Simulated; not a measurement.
# Zn: a trial structure relaxed

Aim: relax Zn from this start, grey arsenic (A7) type (R-3m, No. 166), and see where it ends.

Computed with an electronic-structure code (DFT r2SCAN, scalar-relativistic, plane waves, PAW, unless a step's input says otherwise).

### 1 The structure to begin with

The structure is trigonal, space group R-3m (No. 166). Conventional cell: a = 3.405 Å, b = 3.405 Å, c = 9.472 Å, α = 90.00°, β = 90.00°, γ = 120.00°. Zn (site symmetry 3m) is surrounded by 3 Zn at 2.28 Å.

As a file:

```
CELL_PARAMETERS angstrom
1.70271 0.98306 3.15747
-1.70271 0.98306 3.15747
0.00000 -1.96612 3.15747
ATOMIC_POSITIONS crystal
Zn 0.22754 0.22754 0.22754
Zn 0.77246 0.77246 0.77246
```

### 2 Quick check of gap, pressure and forces

Input file input.yaml:

```yaml
crystal:
  lattice:
    - [1.7027078821, 0.9830588541, 3.1574676246]
    - [-1.7027078821, 0.9830588541, 3.1574676246]
    - [0.0, -1.9661177082, 3.1574676246]
  atoms:
    - { symbol: Zn, position: [0.22754, 0.22754, 0.22754] }
    - { symbol: Zn, position: [0.77246, 0.77246, 0.77246] }
basis:
  ecutwfc: 500
kpoints:
  mp_grid: { grid: [6, 6, 6] }
hamiltonian:
  xc: r2scan
scf:
  occupations: { method: gaussian, width: 0.1 }
  lower_state_search: "off"
output:
  forces: true
  stress: true
  eigenvalues: true
```

Output, cut to the lines that bear on the results:

```text
Warning: RAYON_NUM_THREADS=1 ignored (pool sized by the plan → 1); use --threads N
[...]
Pseudopotentials: kind: paw
Pseudopotential: Zn, paw, valence charge 12, recommended cutoff 500 eV (meta_gga), Zn.paw
Functional definition: r2SCAN
[...]
Crystal: 2 atoms, lattice volume = 31.711 Å³
Basis set: ecut = 500 eV, 815 PW (Γ), exchange–correlation on 120×120×120 points (64 copies of the dense FFT grid, shifted against one another)
Bands: 16, of which v1, the nominal top of the filled ones, is band 12 counted from 1 (11 counted from 0)
Symmetry: 12 space group operations
Space group: R-3m (ITA 166), of the structure as read, at distance tolerance 3.2e-5 Å
k-points: 32 of 216
[...]
SCF iter   1: F=-6650.171789 eV  HF=-6650.258637 eV  |F-HF|=8.68e-2  |Δ(HF+E_count)|=         —  Δρ=2.33e-2  dr2=9.35e-2  dr2_τ=2.45e-3  ethr=1.77e-3  ⟨swp⟩=5.1  Hψ=2752  notcnv=0
[...]
SCF iter   6: F=-6650.246706 eV  HF=-6650.246706 eV  |F-HF|=6.96e-9  |Δ(HF+E_count)|=   6.95e-7  Δρ=8.92e-6  dr2=2.89e-8  dr2_τ=1.63e-9  ethr=4.17e-10  ⟨swp⟩=7.2  Hψ=2621  notcnv=0
[...]
SCF converged after 6 iterations
Free energy (F): -6650.246706 eV
[...]
E sigma→0 (E₀):  -6650.244914 eV
Entropy (-TS):   -0.003583 eV (-1.792 meV/atom)
Fermi energy:    10.079175 eV
[...]
--- Forces (eV/Å), atoms counted from 1 ---
  atom   1  Zn     0.00000000     0.00000000     2.17646954
  atom   2  Zn     0.00000000    -0.00000000    -2.17646954
[...]
--- Stress (GPa, compression-positive) ---
       14.246260       0.000000       0.000000
        0.000000      14.246260       0.000000
        0.000000       0.000000      11.097048
  P = ⅓ Tr σ = 13.1965 GPa (131.965 kbar)
--- Band table (eV; the first three rows and the last of 32) ---
  k-point 0: bands = ["-0.2645", "1.2708", "1.2708", "1.6015", "1.6015", "1.6063", "2.7154", "2.9086", "2.9086", "3.2308", "3.2308", "14.9298", "17.5694", "17.5694", "18.0135", "22.5401"]
[...]
```

Run time: 2.4 s. Hardware: 1 thread of an x86-64 CPU, shared host; peak memory 0.52 GiB.

From the probe: pressure 13.2 GPa, largest force 2.18 eV/Å, gap on this mesh none (metal). With stress or forces this large, a rough relaxation on a coarse mesh goes ahead of the careful one.

### 3 A loose first relaxation

Edit input.yaml of step 2 so:

```diff
@@ -21 +21,6 @@
   eigenvalues: true
+relax:
+  adjacent_minimum: "off"
+  f_tol: 0.04
+  max_steps: 70
+  cell: { stress_tol: 0.4 }
```

Output:

```text
Warning: RAYON_NUM_THREADS=1 ignored (pool sized by the plan → 1); use --threads N
Engine: dft, x86_64-unknown-linux-gnu
[... 3 set-up lines as earlier in the session ...]
  parameter k0 = 0.174
  parameter k1 = 0.065
  parameter a1 = 4.9479
  exchange = r2scan_x(k0 = k0, k1 = k1, a1 = a1)
  correlation = r2scan_c
Crystal: 2 atoms, lattice volume = 31.711 Å³
Basis set: ecut = 500 eV, 815 PW (Γ), exchange–correlation on 120×120×120 points (64 copies of the dense FFT grid, shifted against one another)
Bands: 16, of which v1, the nominal top of the filled ones, is band 12 counted from 1 (11 counted from 0)
[... 2 set-up lines as earlier in the session ...]
k-points: 32 of 216
Non-local potential: Zn, projectors of the file, l = 0: 2, l = 1: 2, l = 2: 3, l = 3: 1
PAW form: soft (Blöchl's): semilocal exchange-correlation on the pseudo side does not see the compensation charge
PAW frozen core: Zn, regenerated for the run's functional (the file was generated under x = pbe(κ = 0.804, μ = 0.2195149727645171), c = pbe(β = 0.06672455060314922))
PAW one-centre angular grid: Zn, 590 points (default); XC on 261 of its mesh's 2673 points in the sphere
Initial density: superposition of atomic densities (neutral atoms: chi_scale 0, normalization atom), corrected by the library's trained network
Initial wavefunctions: pseudopotential atomic-orbital guess
Functional: x = r2scan, c = r2scan; τ floored in thin density (d = 2e-4 eV/Å³)
SCF iter   1: F=-6650.171789 eV  HF=-6650.258637 eV  |F-HF|=8.68e-2  |Δ(HF+E_count)|=         —  Δρ=2.33e-2  dr2=9.35e-2  dr2_τ=2.45e-3  ethr=1.77e-3  ⟨swp⟩=5.1  Hψ=2752  notcnv=0
preconditioner: auto → none  [insulator: Δε(μ)=0.217 eV  Ē_g=13.502 eV  σ=0.100 eV  W_gap=0.80  n_scr=14 (ndim 8)  ℏωp=32.3 eV  f_vac=0.000  D(μ)=0.72/eV (n_scr^D=2)  ε∞_Penn≈6.7]
SCF iter   2: F=-6650.221111 eV  HF=-6650.257457 eV  |F-HF|=3.63e-2  |Δ(HF+E_count)|=   1.18e-3  Δρ=8.84e-3  dr2=1.36e-2  dr2_τ=4.87e-4  ethr=3.90e-4  ⟨swp⟩=2.2  Hψ=1401  notcnv=0  defer=9
SCF iter   3: F=-6650.246592 eV  HF=-6650.246619 eV  |F-HF|=2.72e-5  |Δ(HF+E_count)|=   1.08e-2  Δρ=2.14e-3  dr2=8.63e-4  dr2_τ=3.21e-6  ethr=5.66e-5  ⟨swp⟩=2.0  Hψ=1133  notcnv=0  defer=9
SCF iter   4: F=-6650.246706 eV  HF=-6650.246705 eV  |F-HF|=6.40e-8  |Δ(HF+E_count)|=   8.62e-5  Δρ=1.41e-4  dr2=5.74e-6  dr2_τ=1.29e-7  ethr=3.60e-6  ⟨swp⟩=2.2  Hψ=1022  notcnv=0  defer=9
SCF iter   5: F=-6650.246706 eV  HF=-6650.246705 eV  |F-HF|=6.05e-7  |Δ(HF+E_count)|=   1.82e-7  Δρ=5.04e-5  dr2=4.97e-7  dr2_τ=1.70e-8  ethr=2.39e-8  ⟨swp⟩=2.0  Hψ=860  notcnv=0  defer=9
SCF iter   6: F=-6650.246706 eV  HF=-6650.246706 eV  |F-HF|=6.96e-9  |Δ(HF+E_count)|=   6.95e-7  Δρ=8.92e-6  dr2=2.89e-8  dr2_τ=1.64e-9  ethr=4.17e-10  ⟨swp⟩=7.2  Hψ=2623  notcnv=0
SCF 1 converged in 6 iterations: F = -6650.246706 eV  dr2 = 2.89e-8
relax step   1: F+E_penalty+E_count = -6650.24670600 eV  Δ(F+E_penalty+E_count) = +0.000e0 eV  max|allowed force component| = 2.176e0 eV/Å  Δτ_max = 0.0000 Å  P = +13.197 GPa  Ω = 31.711 Å³  (6 SCF iters, dr2 threshold 1.00e-7 eV, accepted)
Crystal: 2 atoms, lattice volume = 32.889 Å³
Basis set: ecut = 500 eV, 845 PW (Γ), exchange–correlation on 120×120×120 points (64 copies of the dense FFT grid, shifted against one another)
Initial density: handed on by an earlier stage of this run
Initial wavefunctions: those handed on with the density
iter 1 solved again at ethr=9.53e-5 eV; its pass at ethr=3.10e-3 eV (dr2=2.29e-2 eV) is discarded
SCF iter   1: F=-6650.486917 eV  HF=-6650.435057 eV  |F-HF|=5.19e-2  |Δ(HF+E_count)|=         —  Δρ=7.64e-3  dr2=2.33e-2  dr2_τ=5.16e-2  ethr=9.53e-5  ⟨swp⟩=1.5  Hψ=3949  notcnv=0
preconditioner: auto → none  [insulator: Δε(μ)=0.163 eV  Ē_g=12.969 eV  σ=0.100 eV  W_gap=0.73  n_scr=14 (ndim 8)  ℏωp=31.7 eV  f_vac=0.000  D(μ)=0.83/eV (n_scr^D=2)  ε∞_Penn≈7.0]
SCF iter   2: F=-6650.505497 eV  HF=-6650.511731 eV  |F-HF|=6.23e-3  |Δ(HF+E_count)|=   7.67e-2  Δρ=3.89e-3  dr2=5.98e-3  dr2_τ=2.05e-4  ethr=9.53e-5  ⟨swp⟩=2.1  Hψ=1155  notcnv=0
SCF iter   3: F=-6650.508798 eV  HF=-6650.509269 eV  |F-HF|=4.71e-4  |Δ(HF+E_count)|=   2.46e-3  Δρ=1.26e-3  dr2=8.60e-4  dr2_τ=2.81e-6  ethr=2.49e-5  ⟨swp⟩=2.6  Hψ=1256  notcnv=0
SCF iter   4: F=-6650.508969 eV  HF=-6650.509086 eV  |F-HF|=1.16e-4  |Δ(HF+E_count)|=   1.84e-4  Δρ=6.77e-4  dr2=6.88e-5  dr2_τ=2.36e-6  ethr=3.58e-6  ⟨swp⟩=2.2  Hψ=978  notcnv=0
SCF iter   5: F=-6650.509066 eV  HF=-6650.509067 eV  |F-HF|=4.86e-7  |Δ(HF+E_count)|=   1.88e-5  Δρ=1.79e-4  dr2=8.82e-6  dr2_τ=7.73e-8  ethr=2.87e-7  ⟨swp⟩=2.0  Hψ=896  notcnv=0
SCF iter   6: F=-6650.509069 eV  HF=-6650.509069 eV  |F-HF|=4.02e-7  |Δ(HF+E_count)|=   2.77e-6  Δρ=5.71e-5  dr2=1.15e-6  dr2_τ=4.15e-9  ethr=3.68e-8  ⟨swp⟩=2.0  Hψ=888  notcnv=0
SCF iter   7: F=-6650.509069 eV  HF=-6650.509070 eV  |F-HF|=2.00e-7  |Δ(HF+E_count)|=   6.68e-8  Δρ=2.70e-5  dr2=4.10e-7  dr2_τ=7.93e-10  ethr=8.33e-10  ⟨swp⟩=7.3  Hψ=3235  notcnv=0
SCF iter   8: F=-6650.509069 eV  HF=-6650.509069 eV  |F-HF|=4.84e-8  |Δ(HF+E_count)|=   6.25e-8  Δρ=1.25e-5  dr2=9.73e-8  dr2_τ=1.90e-10  ethr=8.33e-10  ⟨swp⟩=4.4  Hψ=1967  notcnv=0
SCF 2 converged in 8 iterations: F = -6650.509069 eV  dr2 = 9.73e-8
relax step   2: F+E_penalty+E_count = -6650.50906941 eV  Δ(F+E_penalty+E_count) = -2.624e-1 eV  max|allowed force component| = 1.453e0 eV/Å  Δτ_max = 0.0526 Å  P = +6.720 GPa  Ω = 32.889 Å³  energy of the carried Pulay correction = -3.560e-4 eV  (8 SCF iters, dr2 threshold 2.00e-7 eV, accepted)
Crystal: 2 atoms, lattice volume = 32.487 Å³
Basis set: ecut = 500 eV, 833 PW (Γ), exchange–correlation on 120×120×120 points (64 copies of the dense FFT grid, shifted against one another)
iter 1 solved again at ethr=3.57e-4 eV; its pass at ethr=3.10e-3 eV (dr2=8.58e-2 eV) is discarded
SCF iter   1: F=-6650.693820 eV  HF=-6650.397463 eV  |F-HF|=2.96e-1  |Δ(HF+E_count)|=         —  Δρ=1.19e-2  dr2=8.56e-2  dr2_τ=4.35e-1  ethr=3.57e-4  ⟨swp⟩=1.3  Hψ=4101  notcnv=0
preconditioner: auto → none  [insulator: Δε(μ)=0.235 eV  Ē_g=13.005 eV  σ=0.100 eV  W_gap=0.78  n_scr=14 (ndim 8)  ℏωp=31.9 eV  f_vac=0.000  D(μ)=0.63/eV (n_scr^D=0)  ε∞_Penn≈7.0]
SCF iter   2: F=-6650.776133 eV  HF=-6650.792517 eV  |F-HF|=1.64e-2  |Δ(HF+E_count)|=   3.95e-1  Δρ=6.85e-3  dr2=2.46e-2  dr2_τ=8.83e-4  ethr=3.57e-4  ⟨swp⟩=3.1  Hψ=1284  notcnv=0
SCF iter   3: F=-6650.784906 eV  HF=-6650.785504 eV  |F-HF|=5.98e-4  |Δ(HF+E_count)|=   7.01e-3  Δρ=2.98e-3  dr2=3.59e-3  dr2_τ=2.14e-5  ethr=1.02e-4  ⟨swp⟩=2.9  Hψ=1289  notcnv=0
SCF iter   4: F=-6650.785611 eV  HF=-6650.785937 eV  |F-HF|=3.26e-4  |Δ(HF+E_count)|=   4.32e-4  Δρ=1.47e-3  dr2=4.16e-4  dr2_τ=4.31e-6  ethr=1.50e-5  ⟨swp⟩=2.2  Hψ=1065  notcnv=0
SCF iter   5: F=-6650.785890 eV  HF=-6650.786083 eV  |F-HF|=1.94e-4  |Δ(HF+E_count)|=   1.47e-4  Δρ=7.04e-4  dr2=2.87e-4  dr2_τ=1.02e-6  ethr=1.73e-6  ⟨swp⟩=2.0  Hψ=1017  notcnv=0
SCF iter   6: F=-6650.785982 eV  HF=-6650.786003 eV  |F-HF|=2.15e-5  |Δ(HF+E_count)|=   8.02e-5  Δρ=2.32e-4  dr2=3.64e-5  dr2_τ=3.84e-8  ethr=1.20e-6  ⟨swp⟩=2.0  Hψ=1019  notcnv=0
SCF iter   7: F=-6650.785992 eV  HF=-6650.785993 eV  |F-HF|=1.73e-6  |Δ(HF+E_count)|=   9.92e-6  Δρ=6.99e-5  dr2=3.26e-6  dr2_τ=4.42e-9  ethr=1.52e-7  ⟨swp⟩=2.1  Hψ=884  notcnv=0
SCF iter   8: F=-6650.785992 eV  HF=-6650.785993 eV  |F-HF|=4.53e-7  |Δ(HF+E_count)|=   6.16e-7  Δρ=3.61e-5  dr2=8.70e-7  dr2_τ=2.59e-9  ethr=1.36e-8  ⟨swp⟩=1.0  Hψ=506  notcnv=0
SCF iter   9: F=-6650.785992 eV  HF=-6650.785993 eV  |F-HF|=6.46e-8  |Δ(HF+E_count)|=   1.72e-7  Δρ=1.38e-5  dr2=1.20e-7  dr2_τ=2.21e-10  ethr=8.33e-10  ⟨swp⟩=4.7  Hψ=2983  notcnv=0
SCF 3 converged in 9 iterations: F = -6650.785992 eV  dr2 = 1.20e-7
relax step   3: F+E_penalty+E_count = -6650.78599248 eV  Δ(F+E_penalty+E_count) = -2.769e-1 eV  max|allowed force component| = 6.439e-2 eV/Å  Δτ_max = 0.1665 Å  P = +2.815 GPa  Ω = 32.487 Å³  energy of the carried Pulay correction = -2.361e-4 eV  (9 SCF iters, dr2 threshold 2.00e-7 eV, accepted)
[... from here on, the SCF cycles and remarks between the steps are left out ...]
relax step   4: F+E_penalty+E_count = -6650.85570162 eV  Δ(F+E_penalty+E_count) = -6.971e-2 eV  max|allowed force component| = 3.703e-1 eV/Å  Δτ_max = 0.0287 Å  P = +1.039 GPa  Ω = 32.740 Å³  energy of the carried Pulay correction = -3.118e-4 eV  (9 SCF iters, dr2 threshold 2.00e-7 eV, accepted)
relax step   5: F+E_penalty+E_count = -6650.90860816 eV  Δ(F+E_penalty+E_count) = -5.291e-2 eV  max|allowed force component| = 8.820e-2 eV/Å  Δτ_max = 0.0264 Å  P = -1.891 GPa  Ω = 33.357 Å³  energy of the carried Pulay correction = -4.939e-4 eV  (7 SCF iters, dr2 threshold 2.00e-7 eV, accepted)
relax step   6: F+E_penalty+E_count = -6650.99302479 eV  Δ(F+E_penalty+E_count) = -8.442e-2 eV  max|allowed force component| = 3.501e-2 eV/Å  Δτ_max = 0.0055 Å  P = -1.849 GPa  Ω = 32.223 Å³  energy of the carried Pulay correction = -1.562e-4 eV  (7 SCF iters, dr2 threshold 2.00e-7 eV, accepted)
relax step   7: F+E_penalty+E_count = -6651.13732341 eV  Δ(F+E_penalty+E_count) = -1.443e-1 eV  max|allowed force component| = 1.221e-1 eV/Å  Δτ_max = 0.0049 Å  P = -2.032 GPa  Ω = 31.244 Å³  energy of the carried Pulay correction = +1.447e-4 eV  (7 SCF iters, dr2 threshold 2.00e-7 eV, accepted)
relax step   8: F+E_penalty+E_count = -6651.20510420 eV  Δ(F+E_penalty+E_count) = -6.778e-2 eV  max|allowed force component| = 4.341e-2 eV/Å  Δτ_max = 0.0053 Å  P = -1.162 GPa  Ω = 29.805 Å³  energy of the carried Pulay correction = +6.048e-4 eV  (7 SCF iters, dr2 threshold 2.00e-7 eV, accepted)
relax step   9: F+E_penalty+E_count = -6651.20685268 eV  Δ(F+E_penalty+E_count) = -1.748e-3 eV  max|allowed force component| = 3.321e-2 eV/Å  Δτ_max = 0.0007 Å  P = -0.117 GPa  Ω = 29.435 Å³  energy of the carried Pulay correction = +7.267e-4 eV  (5 SCF iters, dr2 threshold 2.00e-7 eV, accepted)
relax step  10: F+E_penalty+E_count = -6651.20706821 eV  Δ(F+E_penalty+E_count) = -2.155e-4 eV  max|allowed force component| = 1.957e-2 eV/Å  Δτ_max = 0.0031 Å  P = -0.027 GPa  Ω = 29.340 Å³  energy of the carried Pulay correction = +7.581e-4 eV  (5 SCF iters, dr2 threshold 2.00e-7 eV, accepted)
relax step  11: F+E_penalty+E_count = -6651.20721082 eV  Δ(F+E_penalty+E_count) = -1.426e-4 eV  max|allowed force component| = 4.520e-4 eV/Å  Δτ_max = 0.0011 Å  P = +0.020 GPa  Ω = 29.352 Å³  energy of the carried Pulay correction = +7.541e-4 eV  (4 SCF iters, dr2 threshold 2.00e-7 eV, accepted)
relax step  12: F+E_penalty+E_count = -6651.21519117 eV  Δ(F+E_penalty+E_count) = -7.980e-3 eV  max|allowed force component| = 3.651e-4 eV/Å  Δτ_max = 0.0000 Å  P = +0.408 GPa  Ω = 29.352 Å³  stress off target by 1.22e0 GPa  SCF on the basis re-selected at this cell (its energy is not comparable with the rows above)  (7 SCF iters)
relax step  13: F+E_penalty+E_count = -6651.21568759 eV  Δ(F+E_penalty+E_count) = -4.964e-4 eV  max|allowed force component| = 4.079e-3 eV/Å  Δτ_max = 0.0003 Å  P = +0.024 GPa  Ω = 29.455 Å³  energy of the carried Pulay correction = -2.588e-5 eV  (4 SCF iters, dr2 threshold 2.00e-7 eV, accepted)
Basis set: ecut = 500 eV, 723 PW (Γ), exchange–correlation on 144×144×144 points (64 copies of the dense FFT grid, shifted against one another)
iter 1 solved again at ethr=9.99e-10 eV; its pass at ethr=3.10e-3 eV (dr2=2.40e-7 eV) is discarded
SCF iter   1: F=-6651.215713 eV  HF=-6651.215687 eV  |F-HF|=2.65e-5  |Δ(HF+E_count)|=         —  Δρ=1.14e-4  dr2=1.21e-7  dr2_τ=4.48e-9  ethr=9.99e-10  ⟨swp⟩=4.3  Hψ=4591  notcnv=0
preconditioner: auto → none  [insulator: Δε(μ)=0.558 eV  Ē_g=13.677 eV  σ=0.100 eV  W_gap=0.56  n_scr=8 (ndim 8)  ℏωp=33.5 eV  f_vac=0.000  D(μ)=1.20/eV (n_scr^D=14)  ε∞_Penn≈7.0]
SCF iter   2: F=-6651.215713 eV  HF=-6651.215707 eV  |F-HF|=6.80e-6  |Δ(HF+E_count)|=   1.98e-5  Δρ=5.70e-5  dr2=2.68e-8  dr2_τ=1.03e-7  ethr=5.06e-10  ⟨swp⟩=2.0  Hψ=886  notcnv=0
SCF iter   3: F=-6651.215713 eV  HF=-6651.215713 eV  |F-HF|=1.02e-7  |Δ(HF+E_count)|=   6.71e-6  Δρ=7.59e-6  dr2=5.29e-9  dr2_τ=1.68e-9  ethr=1.12e-10  ⟨swp⟩=2.0  Hψ=897  notcnv=0
SCF iter   4: F=-6651.215713 eV  HF=-6651.215713 eV  |F-HF|=3.33e-9  |Δ(HF+E_count)|=   1.01e-7  Δρ=1.74e-6  dr2=3.87e-10  dr2_τ=4.24e-11  ethr=5.33e-12  ⟨swp⟩=5.1  Hψ=2075  notcnv=0
SCF 14 converged in 4 iterations: F = -6651.215713 eV  dr2 = 3.87e-10
relax step  14: F+E_penalty+E_count = -6651.21571349 eV  Δ(F+E_penalty+E_count) = -2.591e-5 eV  max|allowed force component| = 4.113e-3 eV/Å  Δτ_max = 0.0000 Å  P = +0.025 GPa  Ω = 29.455 Å³  stress off target by 9.75e-2 GPa  SCF on the basis re-selected at this cell (its energy is not comparable with the rows above)  (4 SCF iters)
basis re-selected at this cell: Δ(F+E_penalty+E_count) = -2.591e-5 eV, ΔP = +0.001 GPa vs the last step (what re-selecting the basis moved, of the pressure what is left beyond the Pulay correction that the steps carried, after the strain that the cell walked since its last selection, with what the two solves' SCF thresholds leave and, on support functions, any second-order correction that the steps lacked; it is no measure of the basis error at this ecutwfc). The dense FFT grid was sized anew with the basis: this SCF ran on 36×36×36 points, the steps before it on 32×32×32, so part of this shift can come from that change (see relax.cell in the input reference). This SCF's stress stands 9.75e-2 GPa from its target on what of the cell is left free (relax.cell.stress_tol is 4.00e-1 GPa) and its largest allowed force component is 4.11e-3 eV/Å (relax.f_tol is 4.00e-2 eV/Å): within both
SCF converged after 4 iterations
Free energy (F): -6651.215713 eV
Harris-Foulkes:  -6651.215713 eV  (|F-HF|=3.33e-9)
Internal energy: -6651.209714 eV  (E = F + TS)
E sigma→0 (E₀):  -6651.212714 eV
Entropy (-TS):   -0.006000 eV (-3.000 meV/atom)
Fermi energy:    11.029839 eV
--- Per-component energies (eV) ---
  E_band       = 97.402618
  E_kinetic    = 261.381802
  E_local      = -3040.497910  (includes V_loc(G=0)·N_el)
  E_nonlocal   = 1226.961543
  E_hartree    = 1279.753928
  E_xc         = -249.376513
  E_vxc        = -109.909504  (∫ρ·V_xc dr)
  E_paw        = -3691.659487  (= ΣΔE_a)
  E_vpaw       = -806.496496  (= ΣTr[D̂ρ^β])
  E_aug_tail   = -0.000069  (compensation charges beyond the density's cutoff)
  E_vtau       = 6.454541  (kinetic-family band-sum trace: ∫τ·v_τ [+ j·A + Jᵃ·Aᵃ] dr)
  E_ewald      = -2437.407770
  E_core_change = -0.365237  (= ΣΔE_core)
  E_smearing   = -0.006000  (= −TS)
  E_closure    = -0.000000  (closes the sum)
  Σ components = -6651.215713   (vs F -6651.215713, Δ=0.00e0)
--- Forces (eV/Å), atoms counted from 1 ---
  atom   1  Zn    -0.00000000    -0.00000000    -0.00411337
  atom   2  Zn     0.00000000     0.00000000     0.00411337
  max |Σ_I F_I| component: 8.67e-19 eV/Å
--- Stress (GPa, compression-positive) ---
       -0.011655      -0.000000      -0.000000
       -0.000000      -0.011655       0.000000
       -0.000000      -0.000000       0.097494
  P = ⅓ Tr σ = 0.0247 GPa (0.247 kbar)
--- Band table (eV; the first three rows and the last of 32) ---
  k-point 0: bands = ["0.2696", "2.5997", "3.1352", "3.1352", "3.2621", "3.2621", "3.6199", "3.8096", "3.8096", "4.1674", "4.1674", "9.3278", "12.3474", "25.0568", "25.0568", "27.8038"]
  k-point 1: bands = ["0.9990", "2.7855", "3.0956", "3.1868", "3.2136", "3.3881", "3.6390", "3.7904", "3.8484", "3.8688", "4.1019", "9.9929", "13.2554", "19.6312", "23.2689", "23.8762"]
  k-point 2: bands = ["2.6328", "3.0094", "3.0573", "3.1663", "3.3970", "3.4565", "3.5070", "3.6325", "3.9372", "3.9595", "4.4616", "11.5767", "12.9552", "16.3963", "18.4992", "21.5989"]
  k-point 31: bands = ["2.4079", "2.4098", "3.4497", "3.4497", "3.4497", "3.4497", "3.6467", "3.6469", "3.7160", "3.7160", "3.7167", "3.7167", "23.0131", "23.0188", "25.9417", "25.9417"]
--- Relaxed structure (12 steps of the walk, 12 accepted, 2 SCFs on fresh bases) ---
  F+E_penalty+E_count = -6651.21571349 eV   max|allowed force component| = 4.113e-3 eV/Å   (the final SCF, on the basis selected at the relaxed cell)
  cell:  # Å, volume = 29.4545 Å³
    - [1.444439775049623, 0.8339476929531023, 4.075330583555246]
    - [-1.444439775049623, 0.8339476929531023, 4.075330583555246]
    - [1.2156643192236101e-32, -1.6678953859062042, 4.075330583555246]
  atoms:
    - { symbol: Zn, position: [0.2500259043450382, 0.2500259043450382, 0.25002590434503813] }
    - { symbol: Zn, position: [0.749974095654962, 0.749974095654962, 0.7499740956549618] }
```

Wall time 36 s (1 thread of an x86-64 CPU, shared host); peak memory 0.63 GiB.

Step by step:

```
step  E - E(step 1) (eV/cell)  largest force component (eV/Å)  pressure (GPa)  volume (Å³)
   1                   0.0000                          2.1765           13.20        31.71
   2                  -0.2624                          1.4529            6.72        32.89
   3                  -0.5393                          0.0644            2.81        32.49
   4                  -0.6090                          0.3703            1.04        32.74
   5                  -0.6619                          0.0882           -1.89        33.36
   6                  -0.7463                          0.0350           -1.85        32.22
   7                  -0.8906                          0.1221           -2.03        31.24
   8                  -0.9584                          0.0434           -1.16        29.81
   9                  -0.9601                          0.0332           -0.12        29.43
  10                  -0.9604                          0.0196           -0.03        29.34
  11                  -0.9605                          0.0005            0.02        29.35
  12                  -0.9685                          0.0004            0.41        29.35
  13                  -0.9690                          0.0041            0.02        29.45
  14                  -0.9690                          0.0041            0.02        29.45
```

Step 1 is the start. Steps 12, 14 each repeat the geometry before them on a plane-wave basis chosen anew, so the energy can jump there without any move.

Lengths and angles in the start's conventional setting:

|  | before | after | change |
| --- | --- | --- | --- |
| a (Å) | 3.405 | 2.889 | -15.2 % |
| b (Å) | 3.405 | 2.889 | -15.2 % |
| c (Å) | 9.472 | 12.226 | +29.1 % |
| volume (Å³/atom) | 15.86 | 14.73 | -7.1 % |
| shortest distance (Å) | 2.279 | 2.633 | +15.5 % |
| space group (0.01 Å) | R-3m | R-3m | same |

Forces and stress were held to the start's 12 operations: a distortion of lower symmetry was not tested.

(Continued in part 2 of 2.)
